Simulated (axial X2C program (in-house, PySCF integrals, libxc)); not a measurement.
# A two-component session on BhB⁻: properties at the nuclei

Wanted for BhB⁻: properties at the nuclei, at the two-component level.

Computed with an in-house X2C program for linear molecules on PySCF integrals. Level: two-component X2C with atomic mean-field terms, Bh dyall-acv3z, B dyall-av3z.

All values are calculated.

### Step 1. Set-up

File task.json:

```json
{"zs": [107, 5], "q": -1, "bas": ["dyall-acv3z", "dyall-av3z"], "r0": 2.26, "levels": ["PBE0", "HF", "r2SCAN", "TPSSh", "PBE50"], "nst": 3}
```

Keys: zs atomic numbers; q charge; bas basis sets; r0 starting distance in Å; levels methods (HF also brings MP2); nst determinants followed.

Command:

```sh
$ python soeom.py task.json out
```

Nuclei are Gaussian, cores are contracted, and the Gaunt term is on.

### Step 2. Expectation values, lowest determinant

R = 1.931 Å. State: Ω = 3/2 (excess of +ω over −ω: ω = 1/2, ω = -3/2, ω = 5/2).

Output of the PBE0 run:

```text
two-component X2C + atomic mean field  PBE0
basis functions 288  fitting functions 1308  grid points 5077
iter        total energy     max residual
   1     -41736.103123001     1.89e-05
   2     -41736.103123019     1.51e-05
   3     -41736.103123033     1.10e-05
   4     -41736.103123035     5.57e-06
converged
one-electron -56520.17605611  Coulomb 15350.00812705  exact exchange -161.61689526  xc functional -498.17929329  nuclear repulsion 146.61305429  atomic mean-field constant -52.75205972
```

The highest occupied spinor is 94% Bh d, 3% B f, 3% B d.

```tsv
level	Eeff magnitude (GV/cm)	Ws magnitude Bh (kHz)	A∥/gI Bh (MHz)	qzz Bh (a.u.)	A∥/gI B (MHz)	qzz B (a.u.)
PBE0	227	346	2880	-10.22	18.7	-0.01
HF	728	1100	8970	-3.18	35.4	0.01
r2SCAN	207	316	4670	-11.69	20.9	-0.02
TPSSh	180	275	2440	-10.81	18.4	-0.01
PBE50	487	736	4580	-9.85	25.9	-0.01
```

Eeff is the effective electric field on the electron dipole moment in this Ω state and Ws the scalar–pseudoscalar constant (defined with the proton number Z and per Ω); A∥ is the parallel hyperfine constant, which follows by multiplying with the nuclear g factor gI = μI/(I μN); qzz is the electric field gradient, eQq0 = 234.96 MHz × Q/barn × qzz. The operators were transformed with the bare-nucleus X2C matrices.

### Step 3. Summary of results

| quantity | value |
| --- | --- |
| lowest determinant | Ω = 3/2 (excess of +ω over −ω: ω = 1/2, ω = -3/2, ω = 5/2) |
| Eeff magnitude (GV/cm), PBE0 | 227 |
| Ws magnitude Bh (kHz), PBE0 | 346 |
| A∥/gI Bh (MHz), PBE0 | 2880 |
| qzz Bh (a.u.), PBE0 | -10.22 |

**Reading.** In the first state, the effective field runs from 180 to 728 GV/cm over the mean-field levels, so the levels don't agree on it. The expectation values come from single determinants, which for open shells can mix terms of unlike spin or miss the lowest Ω, so a determinant need not be a state. Eeff is the effective electric field on the electron dipole moment in this Ω state and Ws the scalar–pseudoscalar constant (defined with the proton number Z and per Ω); A∥ is the parallel hyperfine constant, which follows by multiplying with the nuclear g factor gI = μI/(I μN); qzz is the electric field gradient, eQq0 = 234.96 MHz × Q/barn × qzz. The operators were transformed with the bare-nucleus X2C matrices.

Timing: the run behind this (2 atoms in its input) took 27 s of wall time on one thread of Arm Neoverse N1. The host was shared with other jobs.
